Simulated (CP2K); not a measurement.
# Two attempts at CH6GeO3 (SMILES OC(O)[O][GeH3])

Wanted: the energy of CH6GeO3, IPEA1-xTB.

Program for the calculation: CP2K 2026.2.

4 further runs of the same task are left out: 1 that didn't finish, 3 set aside as unsound or not needed.

### 1 The structure to begin with

CH6GeO3: 11 atoms, total charge 0, spin state singlet. As SMILES, `OC(O)[O][GeH3]`. One bond was lengthened or shortened from a relaxed shape.

Bond lengths: O1–C2 1.345 Å, C2–O3 1.390 Å, C2–O4 1.434 Å, O4–Ge5 1.779 Å, O1–H6 1.047 Å, C2–H7 1.146 Å, O3–H8 1.059 Å, Ge5–H9 1.795 Å, Ge5–H10 1.559 Å, Ge5–H11 1.569 Å. Some angles: O1–C2–O3 105.7°, O1–C2–O4 113.5°, O3–C2–O4 108.5°, C2–O4–Ge5 110.0°, O1–C2–H7 112.0°, O3–C2–H7 108.4°, O4–C2–H7 108.6°, C2–O1–H6 109.0°, C2–O3–H8 104.0°, O4–Ge5–H9 110.2°.

### 2 The input as first written

Contents of molecule.xyz:

```xyz
11

O     -1.511800    -0.427600     0.829300
C     -0.230900    -0.774900     0.608000
O     -0.135900    -2.113400     0.970900
O      0.167200    -0.645200    -0.763500
Ge     0.517200    -0.645200    -0.763500
H     -1.547000     0.579700     1.114300
H      0.494800    -0.171700     1.257800
H      0.899000    -2.324600     0.900200
H      0.911600     1.204400    -2.570700
H     -0.889900     1.903100    -0.975100
H      1.494500     1.643300    -0.184200
```

Contents of mol.inp:

```
&GLOBAL
  PROJECT_NAME mol
  RUN_TYPE ENERGY
  PRINT_LEVEL MEDIUM
&END GLOBAL

&FORCE_EVAL
  METHOD QS
  &DFT
    CHARGE 0
    MULTIPLICITY 1
    &QS
      METHOD XTB
      EPS_DEFAULT 1.0E-10
      &XTB
        GFN_TYPE TBLITE
        &TBLITE
          METHOD IPEA1
        &END TBLITE
        CHECK_ATOMIC_CHARGES F
      &END XTB
    &END QS
    ! no periodic images
    &POISSON
      PERIODIC NONE
      POISSON_SOLVER ANALYTIC
    &END POISSON
    &SCF
      SCF_GUESS ATOMIC
      EPS_SCF 1.0E-07
      MAX_SCF 91
      ADDED_MOS 8
      &DIAGONALIZATION
        ALGORITHM STANDARD
      &END DIAGONALIZATION
      &MIXING
        METHOD DIRECT_P_MIXING
        ALPHA 0.4
      &END MIXING
      &SMEAR ON
        METHOD FERMI_DIRAC
        ELECTRONIC_TEMPERATURE [K] 300
      &END SMEAR
    &END SCF
    ! extra output
    &PRINT
      &MOMENTS
        PERIODIC F
        REFERENCE COM
        MAX_MOMENT 1
      &END MOMENTS
      &MO ON
        ENERGIES T
        OCCUPATION_NUMBERS T
        NDIGITS 6
        &EACH
          QS_SCF 0
        &END EACH
        ADD_LAST NUMERIC
      &END MO
      &HIRSHFELD OFF
      &END HIRSHFELD
    &END PRINT
  &END DFT
  ! atoms, cell and kinds
  &SUBSYS
    ! vacuum box
    &CELL
      ABC [angstrom] 15 16.2 15.8
      PERIODIC NONE
    &END CELL
    &TOPOLOGY
      COORD_FILE_NAME molecule.xyz
      COORD_FILE_FORMAT XYZ
      &CENTER_COORDINATES
      &END CENTER_COORDINATES
    &END TOPOLOGY
  &END SUBSYS
&END FORCE_EVAL
```

On the command line:

```sh
$ OMP_NUM_THREADS=1 cp2k.psmp mol.inp > mol.out
```

Output:

```text
CP2K| version string:                                       CP2K version 2026.2
[...]
 GLOBAL| Method name                                                        CP2K
[...]
 GLOBAL| Run type                                                         ENERGY
[...]
                             - Atoms:                                         11
[...]
                             - Spherical basis functions:                     41
[...]
 *** WARNING in particle_methods.F:720 :: The distance between the atoms 4 ***
 *** and 5 is only 0.350 angstrom and thus smaller than the threshold of   ***
 *** 0.500 angstrom                                                        ***
[...]
 Number of electrons:                                                         32
[...]
  *** SCF run converged in    41 steps ***
[...]
  Fermi energy:                                                -0.36417731139938
[...]
 TB_DIPOLE| Moment [Debye]          0.07855172      -5.17234196       4.98930886
 TB_DIPOLE| Derivative [a.u.]       0.00000000       0.00000000       0.00000000
[...]
 ENERGY| Total FORCE_EVAL ( QS ) energy [hartree]            117.194599128161755
[...]
```

It took 0.3 s on 1 thread of Arm Neoverse V1, shared host.

### 3 Diagnosis

The program ended normally, but the settings are unsound, so its numbers aren't properties of the molecule.

What is wrong: two atoms lie on top of or far too near each other. As the program read them, the closest atoms are 0.35 Å apart, against 1.05 Å in the sound input.

### 4 The mended input

Contents of molecule.xyz:

```xyz
11

O     -1.611356    -0.454519     1.110190
C     -0.330456    -0.801819     0.888890
O     -0.235456    -2.140319     1.251790
O      0.067644    -0.672119    -0.482610
Ge     0.314244     1.042881    -0.885310
H     -1.646556     0.552781     1.395190
H      0.395244    -0.198619     1.538690
H      0.799444    -2.351519     1.181090
H      0.911600     1.204400    -2.570700
H     -0.989456     1.876181    -0.694210
H      1.394944     1.616381     0.096690
```

Contents of job.inp:

```
&GLOBAL
  PROJECT job
  RUN_TYPE ENERGY
  PRINT_LEVEL MEDIUM
&END

&FORCE_EVAL
  METHOD QUICKSTEP
  &DFT
    &QS
      METHOD XTB
      EPS_DEFAULT 1.0E-10
      &XTB
        GFN_TYPE TBLITE
        &TBLITE
          METHOD IPEA1
        &END
        CHECK_ATOMIC_CHARGES F
      &END
    &END
    &POISSON
      PERIODIC NONE
      POISSON_SOLVER ANALYTIC
    &END
    &SCF
      SCF_GUESS ATOMIC
      EPS_SCF 1.0E-07
      MAX_SCF 150
      ADDED_MOS 8
      &DIAGONALIZATION
        ALGORITHM STANDARD
      &END
      &MIXING
        METHOD DIRECT_P_MIXING
        ALPHA 0.4
      &END
      &SMEAR ON
        METHOD FERMI_DIRAC
        ELECTRONIC_TEMPERATURE [K] 300
      &END
    &END
    &PRINT
      &MOMENTS
        PERIODIC F
        REFERENCE COM
        MAX_MOMENT 1
      &END
      &MO ON
        ENERGIES T
        OCCUPATION_NUMBERS T
        NDIGITS 6
        &EACH
          QS_SCF 0
        &END
        ADD_LAST NUMERIC
      &END
      &HIRSHFELD OFF
      &END
    &END
  &END
  &SUBSYS
    &CELL
      ABC 15 16.2 16.1
      PERIODIC NONE
    &END
    &TOPOLOGY
      COORD_FILE_NAME molecule.xyz
      COORD_FILE_FORMAT XYZ
      &CENTER_COORDINATES
      &END
    &END
  &END
&END
```

On the command line:

```sh
$ OMP_NUM_THREADS=1 cp2k.psmp job.inp > job.out
```

Output:

```text
CP2K| version string:                                       CP2K version 2026.2
[...]
 GLOBAL| Method name                                                        CP2K
[...]
 GLOBAL| Run type                                                         ENERGY
[...]
                             - Atoms:                                         11
[...]
                             - Spherical basis functions:                     41
[...]
 Number of electrons:                                                         32
[...]
  *** SCF run converged in    19 steps ***
[...]
  Fermi energy:                                                -0.31222941627270
[...]
 TB_DIPOLE| Moment [Debye]          1.07056004       1.30594026       2.07557681
 TB_DIPOLE| Derivative [a.u.]       0.00000000       0.00000000       0.00000000
[...]
 ENERGY| Total FORCE_EVAL ( QS ) energy [hartree]            -22.213370820459073
[...]
```

Wall time 0.26 s (1 thread of Arm Neoverse V1, shared host).

### 5 Results

Level: IPEA1-xTB.

```
                                 quantity         value
                             total energy  -22.21337 Eh
dipole moment (from atomic charges alone)        2.68 D
                              HOMO energy     -13.10 eV
                              LUMO energy      -7.62 eV
                            HOMO–LUMO gap       5.48 eV
```

What this shows: The first attempt's energy was +3793.484 eV off this one. The dipole comes from point charges on the atoms alone, without atomic dipoles, so it is partial.
